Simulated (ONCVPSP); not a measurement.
# How the radius of the s waves shapes an ONCV potential for Au, part 3 of 3

Aim: generate and test one potential in full, then change the radius of the s waves and see what happens to hardness, ghosts and transferability.

ONCVPSP 4.0.1; first potential PBE, scalar-relativistic. The steps go on from the part before.

### Step 7. Variant: radius of the s waves (bohr) = 2

Contents of Au.dat:

```
# ATOM AND REFERENCE CONFIGURATION
# atsym  z   nc   nv     iexc    psfile
  Au 79.00   10    5        4      upf
#
#   n    l    f
    1    0    2.00
    2    0    2.00
    2    1    6.00
    3    0    2.00
    3    1    6.00
    3    2   10.00
    4    0    2.00
    4    1    6.00
    4    2   10.00
    4    3   14.00
    5    0    2.00
    5    1    6.00
    5    2   10.00
    6    0    0.50
    6    1    0.50
#
# PSEUDOPOTENTIAL AND OPTIMIZATION
# lmax
    2
#
#   l,   rc,      ep,       ncon, nbas, qcut
    0    2.00    0.00    3    7    7.20
    1    2.05    0.00    4    7    5.60
    2    1.85    0.00    4    8    8.80
#
# LOCAL POTENTIAL
# lloc, lpopt,  rc(5),   dvloc0
    4    5    1.10    0.00
#
# VANDERBILT-KLEINMAN-BYLANDER PROJECTORs
# l, nproj, debl
    0    3    1.20
    1    2    2.80
    2    2    1.60
#
# MODEL CORE CHARGE
# icmod, fcfact, rcfact
    2    0.20    1.10
#
# LOG DERIVATIVE ANALYSIS
# epsh1, epsh2, depsh
   -6.00    5.00    0.04
#
# OUTPUT GRID
# rlmax, drl
    6.00    0.01
#
# TEST CONFIGURATIONS
# ncnf
    4
# nvcnf
#   n    l    f
    5
    5    0    2.00
    5    1    6.00
    5    2   10.00
    6    0    1.00
    6    1    0.00
#
    5
    5    0    2.00
    5    1    6.00
    5    2   10.00
    6    0    0.00
    6    1    0.00
#
    5
    5    0    2.00
    5    1    6.00
    5    2    9.00
    6    0    0.00
    6    1    0.00
#
    5
    5    0    2.00
    5    1    6.00
    5    2    7.00
    6    0    0.00
    6    1    0.00
#
```

Started as:

```bash
$ oncvpsp.x < Au.dat > Au.out
```

The output, Au.out (without the consistency checks and plot data):

```text
ONCVPSP  (Optimized Norm-Conservinng Vanderbilt PSeudopotential)
scalar-relativistic version 4.0.1

[... all-electron levels as in step 2 ...]

Begin loop to  construct optimized pseudo wave functions
and semi-local pseudopoentials for all angular momenta

   Wellstate for l =  0  n =  7
     eigenvalue =   0.9564
     asymptotic potential =   1.4564
     half-point radius =  3.7995

Calculating optimized projector #   1

 for l=   0

    Fraction of norm inside rc  0.996458
    Optimizing pswf for qcut=   7.20 a_B^-1,  ecut=  25.93 Ha
    Residual kinetic energy error=  4.20D-08 Ha

    Energy error per electron        Cutoff
         Ha          eV             Ha
         0.01000     0.27211        7.07
         0.00100     0.02721        9.10
         0.00010     0.00272       14.99
         0.00001     0.00027       19.32

Calculating optimized projector #   2

 for l=   0

    Fraction of norm inside rc  0.215840
    Optimizing pswf for qcut=   7.20 a_B^-1,  ecut=  25.93 Ha
    Residual kinetic energy error=  1.53D-07 Ha

    Energy error per electron        Cutoff
         Ha          eV             Ha
         0.01000     0.27211        5.72
         0.00100     0.02721       11.12
         0.00010     0.00272       17.84
         0.00001     0.00027       21.19

Calculating optimized projector #   3

 for l=   0

    Fraction of norm inside rc  0.192504
    Optimizing pswf for qcut=   7.20 a_B^-1,  ecut=  25.93 Ha
    Residual kinetic energy error=  5.23D-07 Ha

    Energy error per electron        Cutoff
         Ha          eV             Ha
         0.01000     0.27211        6.38
         0.00100     0.02721       15.19
         0.00010     0.00272       19.63
         0.00001     0.00027       22.62

Calculating optimized projector #   1

 for l=   1

    Fraction of norm inside rc  0.984704
    Optimizing pswf for qcut=   5.61 a_B^-1,  ecut=  15.72 Ha
    Residual kinetic energy error=  1.41D-04 Ha

    Energy error per electron        Cutoff
         Ha          eV             Ha
         0.01000     0.27211       11.19
         0.00100     0.02721       13.72
         0.00010     0.00272       17.53
         0.00001     0.00027       34.32

Calculating optimized projector #   2

 for l=   1

    Fraction of norm inside rc  0.041951
    Optimizing pswf for qcut=   5.61 a_B^-1,  ecut=  15.72 Ha
    Residual kinetic energy error=  1.42D-05 Ha

    Energy error per electron        Cutoff
         Ha          eV             Ha
         0.01000     0.27211        7.50
         0.00100     0.02721       10.97
         0.00010     0.00272       13.73
         0.00001     0.00027       16.60

   Wellstate for l =  2  n =  6
     eigenvalue =   1.3051
     asymptotic potential =   1.8051
     half-point radius =  2.8890

Calculating optimized projector #   1

 for l=   2

    Fraction of norm inside rc  0.710324
    Optimizing pswf for qcut=   8.80 a_B^-1,  ecut=  38.73 Ha
    Residual kinetic energy error=  1.73D-08 Ha

    Energy error per electron        Cutoff
         Ha          eV             Ha
         0.01000     0.27211       16.60
         0.00100     0.02721       21.81
         0.00010     0.00272       26.36
         0.00001     0.00027       30.32

Calculating optimized projector #   2

 for l=   2

    Fraction of norm inside rc  0.189953
    Optimizing pswf for qcut=   8.80 a_B^-1,  ecut=  38.73 Ha
    Residual kinetic energy error=  3.58D-08 Ha

    Energy error per electron        Cutoff
         Ha          eV             Ha
         0.01000     0.27211       16.71
         0.00100     0.02721       21.55
         0.00010     0.00272       25.84
         0.00001     0.00027       30.06

Construct Vanderbilt / Kleinmman-Bylander projectors

B matrix Hermiticity error, ll=   0
   1   2    6.6783E-04
   1   3   -9.1954E-04
   2   3    8.4393E-05

  Orthonormal projector coefficients  1.5206E+01  3.9087E+00  3.8739E-01

B matrix Hermiticity error, ll=   1
   1   2    1.7202E-04

  Orthonormal projector coefficients  1.0448E+01  1.8423E+00

B matrix Hermiticity error, ll=   2
   1   2    2.6420E-04

  Orthonormal projector coefficients  6.4270E+00  7.8219E-01

Model core correction analysis
  based on d2Exc/dn_idn_j

d2excae - all-electron derivatives

   -2.999744D-02   -2.560849D-02   -1.253867D-02   -1.567333D-03
   -5.234928D-04
   -2.560855D-02   -2.489130D-02   -1.547649D-02   -2.273654D-03
   -5.606955D-04
   -1.253874D-02   -1.547653D-02   -1.711203D-02   -1.025718D-02
   -3.730547D-03
   -1.567275D-03   -2.273392D-03   -1.025642D-02   -2.521936D-02
   -1.731751D-02
   -5.234961D-04   -5.606512D-04   -3.729814D-03   -1.731439D-02
   -2.811015D-02

d2excps - pseudofunction derivatives with no core correction

   -6.008488D-02   -3.369542D-02   -1.395956D-02   -4.101658D-03
   -8.729194D-04
   -3.369622D-02   -3.044785D-02   -1.754611D-02   -2.872912D-03
   -7.416267D-04
   -1.395935D-02   -1.754625D-02   -1.785919D-02   -1.038097D-02
   -3.791424D-03
   -4.104444D-03   -2.872677D-03   -1.038021D-02   -2.543084D-02
   -1.734456D-02
   -8.729885D-04   -7.415923D-04   -3.790691D-03   -1.734144D-02
   -2.812015D-02

rms 2nd derivative error    6.615355E-03

amplitude prefactor, scale prefactor
    5.2836    1.2849

d2excps - pseudofunction derivatives with core correction

   -3.028742D-02   -2.278461D-02   -1.116617D-02   -1.883749D-03
   -5.128357D-04
   -2.278457D-02   -2.431779D-02   -1.578434D-02   -2.215042D-03
   -5.480669D-04
   -1.116617D-02   -1.578439D-02   -1.739761D-02   -1.023888D-02
   -3.733578D-03
   -1.883694D-03   -2.214774D-03   -1.023811D-02   -2.525305D-02
   -1.732093D-02
   -5.128358D-04   -5.480215D-04   -3.732845D-03   -1.731781D-02
   -2.811382D-02

rms 2nd derivative error    9.079749E-04

Pseudoatom total energy -138.135723

Diagnostic tests using Vanderbilt-Kleinman-Bylander pseudopotentials
  1 or more projectors used as specified by nproj input data

   l    rcore       rmatch      e in        delta e   norm test  slope test

   0   2.0010968   2.0618544  -4.0256719   0.0000018   1.0003183   1.0002798
   0   2.0010968   2.0618544  -0.2435605   0.0000031   1.0000400   0.9999798
   0   2.0010968   2.0618544   0.9564395   0.0000146   1.0001996   1.0001996

   1   2.0618544   2.1244568  -2.2407093   0.0000040   1.0002005   1.0001882
   1   2.0618544   2.1244568  -0.0503529   0.0000012   1.0000279   1.0000203

   2   1.8513748   1.9075865  -0.2948591   0.0000001   1.0001024   1.0001159
   2   1.8513748   1.9075865   1.3051409   0.0000183   1.0003194   1.0003194

 Testing for bound ghosts
   n   l    E NL Schr. Eq   E Basis Diag.   E Cutoff

   1   0       -4.025670       -4.025669     66.64
   2   0       -0.243557       -0.233634     66.64

   2   1       -2.240705       -2.240702     53.07
   3   1       -0.050352        0.006310     53.07

   3   2       -0.294859       -0.293724    100.58

 Testing for highly-localized positive-energy ghosts
       l    <radius>/rc     E Basis Diag.   E Cutoff

       0        0.489248        6.871131     66.64  WARNING - GHOST(+)

Test configuration 0

   n   l     f        eae           eps        diff
   1   0  2.0000-2968.96885409
   2   0  2.0000 -523.86445984
   2   1  6.0000 -452.80984024
   3   0  2.0000 -123.67731741
   3   1  6.0000 -103.07218478
   3   2 10.0000  -81.08561964
   4   0  2.0000  -26.87757288
   4   1  6.0000  -20.12266466
   4   2 10.0000  -12.01904396
   4   3 14.0000   -3.02372674
   5   0  2.0000   -4.02567190   -4.02567011    1.78D-06
   5   1  6.0000   -2.24070926   -2.24070523    4.03D-06
   5   2 10.0000   -0.29485911   -0.29485898    1.31D-07
   6   0  0.5000   -0.24356048   -0.24355740    3.08D-06
   6   1  0.5000   -0.05035291   -0.05035169    1.22D-06

    Total energies and differences
      AE_ref= -1.90117767D+04  AE_tst= -1.90117767D+04  dif=  0.00D+00
      PS_ref= -1.38135723D+02  PS_tst= -1.38135723D+02  dif=  3.81D-12
      PSP excitation error= -3.81D-12

Test configuration 1

   n   l     f        eae           eps        diff
   1   0  2.0000-2968.92589778
   2   0  2.0000 -523.82239757
   2   1  6.0000 -452.76777819
   3   0  2.0000 -123.63495332
   3   1  6.0000 -103.02982059
   3   2 10.0000  -81.04334170
   4   0  2.0000  -26.83501075
   4   1  6.0000  -20.08010982
   4   2 10.0000  -11.97652401
   4   3 14.0000   -2.98117312
   5   0  2.0000   -3.98249004   -3.98137896    1.11D-03
   5   1  6.0000   -2.19696170   -2.19671495    2.47D-04
   5   2 10.0000   -0.25273410   -0.25278947   -5.54D-05
   6   0  1.0000   -0.21176012   -0.21166669    9.34D-05

    Total energies and differences
      AE_ref= -1.90117767D+04  AE_tst= -1.90118705D+04  dif= -9.38D-02
      PS_ref= -1.38135723D+02  PS_tst= -1.38229547D+02  dif= -9.38D-02
      PSP excitation error=  1.02D-05

Test configuration 2

   n   l     f        eae           eps        diff
   1   0  2.0000-2969.23845579
   2   0  2.0000 -524.13205489
   2   1  6.0000 -453.07748944
   3   0  2.0000 -123.94533868
   3   1  6.0000 -103.34021348
   3   2 10.0000  -81.35347159
   4   0  2.0000  -27.14592613
   4   1  6.0000  -20.39101133
   4   2 10.0000  -12.28732625
   4   3 14.0000   -3.29206627
   5   0  2.0000   -4.29519845   -4.29690708   -1.71D-03
   5   1  6.0000   -2.51159431   -2.51204646   -4.52D-04
   5   2 10.0000   -0.56330305   -0.56325547    4.76D-05

    Total energies and differences
      AE_ref= -1.90117767D+04  AE_tst= -1.90115247D+04  dif=  2.52D-01
      PS_ref= -1.38135723D+02  PS_tst= -1.37883626D+02  dif=  2.52D-01
      PSP excitation error= -1.43D-04

Test configuration 3

psatom: WARNING lschvkbb convergence error n,l,iter=   3   1   4
ea(ii),et,emin,emax -5.473681E-02 -6.021050E-02 -6.021050E-02 -6.021050E-02
run_config: WARNING for fully non-local PS atom, stg. 1
 WARNING no output for configuration 4

Test configuration 4

psatom: WARNING lschvkbb convergence error n,l,iter=   3   1   3
ea(ii),et,emin,emax -5.035169E-02 -5.538686E-02 -5.538686E-02 -5.538686E-02
run_config: WARNING for fully non-local PS atom, stg. 1
 WARNING no output for configuration 5
```

Wall time 3.8 s (1 thread, shared host).

2 tests gave no usable energy difference (5s2 5p6 5d9 6s0 6p0; 5s2 5p6 5d7 6s0 6p0).

Excitation and ionisation energies from 5s2 5p6 5d10 6s0.5 6p0.5, with the error of the potential.

```csv
valence configuration,charge,ΔE all-electron (eV),error AE − PS (meV)
5s2 5p6 5d10 6s1 6p0,0,-2.553,+0.3
5s2 5p6 5d10 6s0 6p0,+1,6.856,-3.9
```

Against the first potential, the loose cutoff goes from 23 Ha to 22 Ha, the largest error in the tests that it solved is -3.9 meV (5s2 5p6 5d10 6s0 6p0) and there is no bound ghost.

### Step 8. Results

This closing draws on all 3 parts.

Cutoffs, loose and tight: the cutoffs (Ha) at which the residual kinetic energy of the hardest occupied pseudo-wave falls to 1 and 0.1 mHa per electron; empty and scattering waves don't count. The number of plane waves in a given cell goes as the cutoff to the power 3/2; it is given for the loose cutoff, relative to the first potential. Test errors are all-electron less pseudo. The phase difference is the largest within 0.5 Ha of zero, over the channels with partial waves.

```csv
radius of the s waves (bohr),outcome,"cutoff, loose","cutoff, tight","plane waves, relative",bound ghosts,largest test error (meV),phase difference near zero (rad),"swept channel's first wave, loose cutoff"
1.32 (first),generated,23 Ha,74 Ha,1.00,none,-3.2 (2 tests unsolved),0.000,23 Ha
1.86,generated,22 Ha,26 Ha,0.89,none,-3.8 (2 tests unsolved),0.000,11 Ha
2,generated,22 Ha,26 Ha,0.89,none,-3.9 (2 tests unsolved),0.000,9.1 Ha
```

The loose cutoff is 23 Ha at 1.32, 22 Ha at 1.86 and 22 Ha at 2. The cutoff of the swept channel's first wave is 23 Ha at 1.32, 11 Ha at 1.86 and 9.1 Ha at 2.

The first potential by itself. The worst unpolarised test, 5s2 5p6 5d10 6s0 6p0, is off by 3.2 meV on 6.9 eV; by total energies transferability rates as very good where solved. Of the tests 2 gave no usable energy difference, which is a warning in itself. The potential is of middling hardness: the looser tolerance needs 23 Ha. The tighter tolerance needs 74 Ha, and converged work needs a cutoff nearer that.
